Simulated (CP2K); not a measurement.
**GFN1-xTB run of CH4FNSi (SMILES C=N[SiH2]F)**

What is the vertical ionisation energy of CH4FNSi at GFN1-xTB? 

Program for the calculation: CP2K 2026.2.

3 further runs of the same task are left out: 1 that didn't finish, 2 set aside as unsound or not needed.

## 1. The molecule

CH4FNSi has 8 atoms, charge 0, and is taken as a singlet. SMILES: `C=N[SiH2]F`. Geometry: relaxed at GFN2-xTB. This is one conformer, not always the lowest.

Bond lengths: C1–N2 1.248 Å, N2–Si3 1.715 Å, Si3–F4 1.619 Å, C1–H5 1.094 Å, C1–H6 1.088 Å, Si3–H7 1.449 Å, Si3–H8 1.449 Å. Angles: C1–N2–Si3 135.7°, N2–Si3–F4 115.1°, N2–C1–H5 124.8°, N2–C1–H6 119.3°, N2–Si3–H7 106.3°, N2–Si3–H8 106.3°, F4–Si3–H7 105.1°, F4–Si3–H8 105.1°, H5–C1–H6 115.9°, H7–Si3–H8 119.4°.

## 2. Energy and gradient at GFN1-xTB

Contents of gas.inp:

```
&GLOBAL
  PROJECT gas
  RUN_TYPE ENERGY_FORCE
  PRINT_LEVEL MEDIUM
&END

&FORCE_EVAL
  METHOD QUICKSTEP
  &DFT
    CHARGE 0
    MULTIPLICITY 1
    &QS
      METHOD XTB
      EPS_DEFAULT 1.0E-10
      &XTB
        GFN_TYPE TBLITE
        &TBLITE
          METHOD GFN1
        &END
        CHECK_ATOMIC_CHARGES F
      &END
    &END
    &POISSON
      PERIODIC NONE
      POISSON_SOLVER ANALYTIC
    &END
    &SCF
      SCF_GUESS ATOMIC
      EPS_SCF 1.0E-06
      MAX_SCF 150
      ADDED_MOS 4
      &DIAGONALIZATION
        ALGORITHM STANDARD
      &END
      &MIXING
        METHOD DIRECT_P_MIXING
        ALPHA 0.4
      &END
      &SMEAR ON
        METHOD FERMI_DIRAC
        ELECTRONIC_TEMPERATURE [K] 300
      &END
    &END
    &PRINT
      &MOMENTS
        PERIODIC F
        REFERENCE COM
        MAX_MOMENT 1
      &END
      &MO ON
        ENERGIES T
        OCCUPATION_NUMBERS T
        NDIGITS 6
        &EACH
          QS_SCF 0
        &END
        ADD_LAST NUMERIC
      &END
      &HIRSHFELD OFF
      &END
    &END
  &END
  &SUBSYS
    &CELL
      ABC [angstrom] 11.1 12.2 10.4
      PERIODIC NONE
    &END
    &COORD
      C      4.502995     7.228430     5.038060
      N      5.212885     6.388400     5.627130
      Si     5.682615     4.763780     5.344170
      F      5.102615     4.107060     3.982640
      H      3.979085     7.050370     4.094730
      H      4.379155     8.219180     5.470910
      H      7.120915     4.781080     5.171800
      H      5.104495     3.980820     6.417360
    &END
  &END
  &PRINT
    &FORCES ON
    &END
  &END
&END
```

Command:

```
$ OMP_NUM_THREADS=1 cp2k.psmp -i gas.inp > gas.out 2>&1
```

The program printed, shortened:

```text
CP2K| version string:                                       CP2K version 2026.2
[...]
 GLOBAL| Method name                                                        CP2K
[...]
 GLOBAL| Run type                                                   ENERGY_FORCE
[...]
                             - Atoms:                                          8
[...]
                             - Spherical basis functions:                     29
[...]
 Number of electrons:                                                         24
[...]
  *** SCF run converged in    14 steps ***
[...]
  Fermi energy:                                                -0.32371760429250
[...]
 TB_DIPOLE| Moment [Debye]         -0.10827525       1.09698970       0.55457074
 TB_DIPOLE| Derivative [a.u.]       0.00000000       0.00000000       0.00000000
[...]
 ENERGY| Total FORCE_EVAL ( QS ) energy [hartree]            -14.531757461825411
 FORCES| Atomic forces [hartree/bohr]
 FORCES|   Atom     x               y               z               |f|
 FORCES|      1 -1.10905377E-02  2.08419111E-02 -4.50812338E-03   2.40355666E-02
 FORCES|      2  1.11975711E-02 -2.40898877E-02  2.59450009E-03   2.66915665E-02
 FORCES|      3  3.63499908E-04 -9.23503392E-03 -5.44033078E-03   1.07245132E-02
 FORCES|      4  4.47575729E-03  3.75385950E-03  9.69391063E-03   1.13179401E-02
 FORCES|      5 -1.01550698E-03  1.91494692E-03 -4.12026735E-04   2.20636401E-03
 FORCES|      6 -3.23842442E-03  5.51100213E-03 -1.54847253E-03   6.57695251E-03
 FORCES|      7 -4.14798036E-03 -8.55629592E-04  2.14989000E-03   4.74972316E-03
 FORCES|      8  3.45562114E-03  2.15883163E-03 -2.52934730E-03   4.79577618E-03
 FORCES| Sum    -1.87783816E-16 -1.33140027E-16  0.00000000E+00
 FORCES| Total atomic force                                       2.30193459E-16
[...]
```

Wall time 0.28 s (1 thread of Arm Neoverse V1, shared host).

## 3. The doublet cation, same level

Contents of molecule.inp:

```
&FORCE_EVAL
   METHOD QS
   &DFT
      CHARGE 1
      MULTIPLICITY 2
      UKS T
      &QS
         METHOD XTB
         EPS_DEFAULT 1.0E-10
         &XTB
            GFN_TYPE TBLITE
            &TBLITE
               METHOD GFN1
            &END TBLITE
            CHECK_ATOMIC_CHARGES F
         &END XTB
      &END QS
      &POISSON
         PERIODIC NONE
         POISSON_SOLVER ANALYTIC
      &END POISSON
      &SCF
         SCF_GUESS ATOMIC
         EPS_SCF 1.0E-06
         MAX_SCF 150
         ADDED_MOS 2
         &DIAGONALIZATION
            ALGORITHM STANDARD
         &END DIAGONALIZATION
         &MIXING
            METHOD DIRECT_P_MIXING
            ALPHA 0.4
         &END MIXING
         &SMEAR ON
            METHOD FERMI_DIRAC
            ELECTRONIC_TEMPERATURE [K] 300
         &END SMEAR
      &END SCF
      &PRINT
         &MOMENTS
            PERIODIC F
            REFERENCE COM
            MAX_MOMENT 1
         &END MOMENTS
         &MO ON
            ENERGIES T
            OCCUPATION_NUMBERS T
            NDIGITS 6
            &EACH
               QS_SCF 0
            &END EACH
            ADD_LAST NUMERIC
         &END MO
         &HIRSHFELD OFF
         &END HIRSHFELD
      &END PRINT
   &END DFT
   &SUBSYS
      &CELL
         ABC 11.1 12.2 10.4
         PERIODIC NONE
      &END CELL
      &COORD
         C      4.502995     7.228430     5.038060
         N      5.212885     6.388400     5.627130
         Si     5.682615     4.763780     5.344170
         F      5.102615     4.107060     3.982640
         H      3.979085     7.050370     4.094730
         H      4.379155     8.219180     5.470910
         H      7.120915     4.781080     5.171800
         H      5.104495     3.980820     6.417360
      &END COORD
   &END SUBSYS
   &PRINT
      &FORCES ON
      &END FORCES
   &END PRINT
&END FORCE_EVAL

&GLOBAL
   PROJECT molecule
   RUN_TYPE ENERGY_FORCE
   PRINT_LEVEL MEDIUM
&END GLOBAL
```

Command:

```
$ OMP_NUM_THREADS=1 cp2k.psmp molecule.inp > molecule.out
```

The program printed, shortened:

```text
CP2K| version string:                                       CP2K version 2026.2
[...]
 GLOBAL| Method name                                                        CP2K
[...]
 GLOBAL| Run type                                                   ENERGY_FORCE
[...]
                             - Atoms:                                          8
[...]
                             - Spherical basis functions:                     29
[...]
 Number of electrons:                                                         12
[...]
  *** SCF run converged in    20 steps ***
[...]
  Fermi energy:                                                -0.65394073766883
[...]
 TB_DIPOLE| Moment [Debye]         -0.72829253       4.28787872       1.64644637
 TB_DIPOLE| Derivative [a.u.]       0.00000000       0.00000000       0.00000000
[...]
 ENERGY| Total FORCE_EVAL ( QS ) energy [hartree]            -14.004198060554991
 FORCES| Atomic forces [hartree/bohr]
 FORCES|   Atom     x               y               z               |f|
 FORCES|      1  7.51565911E-03 -2.96657506E-03  9.78910326E-03   1.26929997E-02
 FORCES|      2 -2.08281153E-02  3.36007359E-02 -1.12455716E-02   4.11008847E-02
 FORCES|      3  1.08831781E-02 -5.71133456E-02 -2.00051453E-02   6.14864510E-02
 FORCES|      4  6.92584873E-03  1.64645853E-02  2.19074823E-02   2.82663710E-02
 FORCES|      5 -4.91302341E-04  1.48766998E-05 -5.29140361E-04   7.22211069E-04
 FORCES|      6 -1.93718735E-03  5.34624778E-03  1.38034328E-04   5.68806765E-03
 FORCES|      7 -1.67240943E-03  2.04252296E-03  4.09795572E-04   2.67147632E-03
 FORCES|      8 -3.95671435E-04  2.61095211E-03 -4.64558227E-04   2.68131333E-03
 FORCES| Sum    -6.49437101E-17 -3.98986399E-17  3.68086638E-16
 FORCES| Total atomic force                                       3.75895411E-16
[...]
```

Wall time 0.3 s (1 thread of Arm Neoverse V1, shared host).

## 4. Summary of results

Level: GFN1-xTB.

| quantity | value |
| --- | --- |
| singlet CH4FNSi: total energy | -14.53176 Eh |
| singlet CH4FNSi: dipole moment (from atomic charges alone) | 1.23 D |
| singlet CH4FNSi: HOMO energy | -10.94 eV |
| singlet CH4FNSi: LUMO energy | -7.91 eV |
| singlet CH4FNSi: HOMO–LUMO gap | 3.02 eV |
| singlet CH4FNSi: largest force on an atom | 1.373 eV/Å |
| doublet cation: total energy | -14.00420 Eh |
| doublet cation: HOMO energy (highest over α and β) | -17.87 eV |
| doublet cation: LUMO energy (lowest over α and β) | -17.72 eV |
| doublet cation: largest force on an atom | 3.162 eV/Å |
| vertical ionisation energy (to the doublet cation) | 14.356 eV |

In words: The vertical ionisation energy comes to 14.36 eV (331 kcal/mol). The largest force (singlet CH4FNSi) is 1.37 eV/Å: the shape isn't a stationary point for this species at this level. xTB total energies overstate such differences by several eV unless an empirical shift is taken off; none is applied here. The dipole (singlet CH4FNSi) comes from point charges on the atoms alone, without atomic dipoles, so it is partial.
